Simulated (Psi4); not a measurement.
# GeNH3 (SMILES [NH2][GeH]) at UMP2/6-311G(d,p)

What is the energy difference between two shapes of GeNH3 at UMP2/6-311G**? 

The calculation is run with Psi4 1.11.

3 further runs of the same task are left out: 3 set aside as unsound or not needed.

## Step 1: Starting point

The species is GeNH3 (5 atoms), meant as a singlet with charge 0. As SMILES, `[NH2][GeH]`. Geometry: relaxed at PBE0-D4/def2-TZVP. This is one conformer, not always the lowest.

Bond lengths: N1–Ge2 1.816 Å, N1–H3 1.008 Å, N1–H4 1.007 Å, Ge2–H5 1.602 Å. Angles: N1–Ge2–H5 92.6°, Ge2–N1–H3 121.9°, Ge2–N1–H4 125.6°, H3–N1–H4 112.5°.

## Step 2: A single-point energy at UMP2/6-311G(d,p)

File geh3n.dat:

```
memory 1.6 GB

molecule molecule1 {
  0 1
  N     -0.084100    -0.602200     0.097400
  Ge     0.988800     0.853400     0.259800
  H      0.180600    -1.502000     0.465300
  H     -0.985000    -0.620100    -0.352500
  H     -0.050300     1.797200    -0.511300
  units angstrom
  symmetry c1
  no_reorient
  no_com
}

set {
  basis     6-311G**
  reference uhf
  scf_type  direct
  mp2_type  conv
}

energy("mp2")
print_variables()
```

Command:

```bash
$ psi4 -i geh3n.dat -o geh3n.out -n 1
```

geh3n.out:

```text
[...]
  Running in c1 symmetry.
[...]
  Nuclear repulsion =   98.834760907510130
[...]
  Multiplicity = 1
[...]
  Nalpha       = 21
  Nbeta        = 21
[...]
    Number of basis functions: 80
[...]
   @DF-UHF iter   1: -2130.16189906150339   -3.21096e+00   3.69397e-02 ADIIS/DIIS
[...]
   @UHF iter  17: -2131.52298615133941   -5.45697e-12   8.30858e-09 DIIS
[...]
   @S^2 Observed:               -7.105427358E-15
[...]
    Orbital Energies [Eh]
    ---------------------
    Alpha Occupied:
       1A   -405.223698     2A    -52.130346     3A    -46.219033
       4A    -46.217433     5A    -46.216745     6A    -15.547519
       7A     -7.175139     8A     -5.152463     9A     -5.148179
      10A     -5.144822    11A     -1.624289    12A     -1.621524
      13A     -1.616981    14A     -1.616546    15A     -1.610388
      16A     -1.126154    17A     -0.683280    18A     -0.659536
      19A     -0.482910    20A     -0.412623    21A     -0.329372
    Alpha Virtual:
      22A      0.047695    23A      0.114469    24A      0.174226
      25A      0.195735    26A      0.211693    27A      0.260272
[...]
  @UHF Final Energy: -2131.52298615133941
   => Energetics <=
    Nuclear Repulsion Energy =             98.8347609075101303
    One-Electron Energy =               -3168.7975375355886172
    Two-Electron Energy =                 938.4397904767395175
    Total Energy =                      -2131.5229861513389551
  UHF NO Occupations:
  HONO-2 :   19  A 2.0000000
  HONO-1 :   20  A 2.0000000
[...]
 Multipole Moments:
 ------------------------------------------------------------------------------------
     Multipole            Electronic (a.u.)      Nuclear  (a.u.)        Total (a.u.)
 ------------------------------------------------------------------------------------
 L = 1.  Multiply by 2.5417464519 to convert [e a0] to [Debye]
 Dipole X            :        -57.3821227           57.0663275           -0.3157953
 Dipole Y            :        -43.4893721           43.0262293           -0.4631428
 Dipole Z            :        -16.2843627           16.2457865           -0.0385761
 Magnitude           :                                                    0.5618861
[...]
	SCS-MP2 Total Energy (a.u.)        : -2132.17861509926615
	SOS-MP2 Total Energy (a.u.)        : -2132.16249838757358
	SCSN-MP2 Total Energy (a.u.)       : -2131.86782274348161
[...]
	SOS-PI-MP2 Total Energy (a.u.)     : -2132.21169163651484
[...]
	MP2 Total Energy (a.u.)            : -2132.21084852264948
[...]
```

Wall time 3.9 s (1 thread of AMD EPYC 9R45 (Zen 5), shared host); peak memory 0.38 GiB.

## Step 3: The distorted shape, same level

File run.py:

```python
import numpy as np
from ase.calculators.psi4 import Psi4
from ase import Atoms

a = Atoms(['N', 'Ge', 'H', 'H', 'H'], positions=[
    [-0.153271, -0.653702, 0.126111],
    [1.115295, 0.904203, 0.261531],
    [0.229798, -1.420606, 0.492843],
    [-0.991619, -0.667338, -0.384842],
    [0.037231, 1.770768, -0.609734],
])
calc = Psi4(atoms=a, method='mp2', basis='6-311G**', memory='1600MB', num_threads=1, charge=0, multiplicity=1, label='geh3n', reference='uhf')
calc.psi4.set_options({'scf_type': 'direct', 'mp2_type': 'conv'})
a.calc = calc

print(f'energy: {a.get_potential_energy():.6f} eV')
```

Command:

```bash
$ python run.py
```

geh3n.dat:

```text
[...]
  Running in c1 symmetry.
[...]
  Nuclear repulsion =   92.133051824378626
[...]
  Multiplicity = 1
[...]
  Nalpha       = 21
  Nbeta        = 21
[...]
    Number of basis functions: 80
[...]
   @DF-UHF iter   1: -2130.19698531810263   -3.50569e+00   3.65500e-02 DIIS/ADIIS
[...]
   @UHF iter  17: -2131.49822824781995   -1.36424e-12   6.28998e-09 DIIS
[...]
   @S^2 Observed:                1.136868377E-13
[...]
    Orbital Energies [Eh]
    ---------------------
    Alpha Occupied:
       1A   -405.245335     2A    -52.150708     3A    -46.239259
       4A    -46.237885     5A    -46.237020     6A    -15.520566
       7A     -7.193762     8A     -5.170853     9A     -5.166100
      10A     -5.162602    11A     -1.641495    12A     -1.639710
      13A     -1.634909    14A     -1.632440    15A     -1.628425
      16A     -1.108639    17A     -0.675730    18A     -0.654086
      19A     -0.453051    20A     -0.381583    21A     -0.348893
    Alpha Virtual:
      22A      0.030201    23A      0.100905    24A      0.161226
      25A      0.203392    26A      0.227385    27A      0.255669
[...]
  @UHF Final Energy: -2131.49822824781995
   => Energetics <=
    Nuclear Repulsion Energy =             92.1330518243786258
    One-Electron Energy =               -3155.0164520597927549
    Two-Electron Energy =                 931.3851719875942763
    Total Energy =                      -2131.4982282478199522
  UHF NO Occupations:
  HONO-2 :   19  A 2.0000000
  HONO-1 :   20  A 2.0000000
[...]
 Multipole Moments:
 ------------------------------------------------------------------------------------
     Multipole            Electronic (a.u.)      Nuclear  (a.u.)        Total (a.u.)
 ------------------------------------------------------------------------------------
 L = 1.  Multiply by 2.5417464519 to convert [e a0] to [Debye]
 Dipole X            :          5.4827415           -5.3905707            0.0921708
 Dipole Y            :          4.5182191           -4.6308589           -0.1126398
 Dipole Z            :          1.4097073           -1.4359478           -0.0262405
 Magnitude           :                                                    0.1478910
[...]
	SCS-MP2 Total Energy (a.u.)        : -2132.15493523594478
	SOS-MP2 Total Energy (a.u.)        : -2132.13898962277563
	SCSN-MP2 Total Energy (a.u.)       : -2131.84266878225890
[...]
	SOS-PI-MP2 Total Energy (a.u.)     : -2132.18827895931054
[...]
	MP2 Total Energy (a.u.)            : -2132.18682646228308
[...]
```

The script printed:

```text
energy: -58019.758811 eV
```

Wall time 3.9 s (1 thread of AMD EPYC 9R45 (Zen 5), shared host); peak memory 0.39 GiB.

## Step 4: What came out

Level: UMP2/6-311G**.

| quantity | value |
| --- | --- |
| first shape: total energy | -2132.21085 Eh |
| first shape: HOMO energy (Hartree–Fock orbitals) | -8.96 eV |
| first shape: LUMO energy (Hartree–Fock orbitals) | 1.30 eV |
| first shape: HOMO–LUMO gap (Hartree–Fock orbitals) | 10.26 eV |
| first shape: correlation energy | -687.9 mEh |
| distorted shape: total energy | -2132.18683 Eh |
| distorted shape: HOMO energy (Hartree–Fock orbitals) | -9.49 eV |
| distorted shape: LUMO energy (Hartree–Fock orbitals) | 0.82 eV |
| distorted shape: HOMO–LUMO gap (Hartree–Fock orbitals) | 10.32 eV |
| distorted shape: correlation energy | -688.6 mEh |
| energy change with the atoms displaced | 0.654 eV |

**Reading.** With the atoms displaced the energy rises by 0.65 eV (63.1 kJ/mol). The first shape isn't relaxed at this level, so the change isn't measured from a minimum.
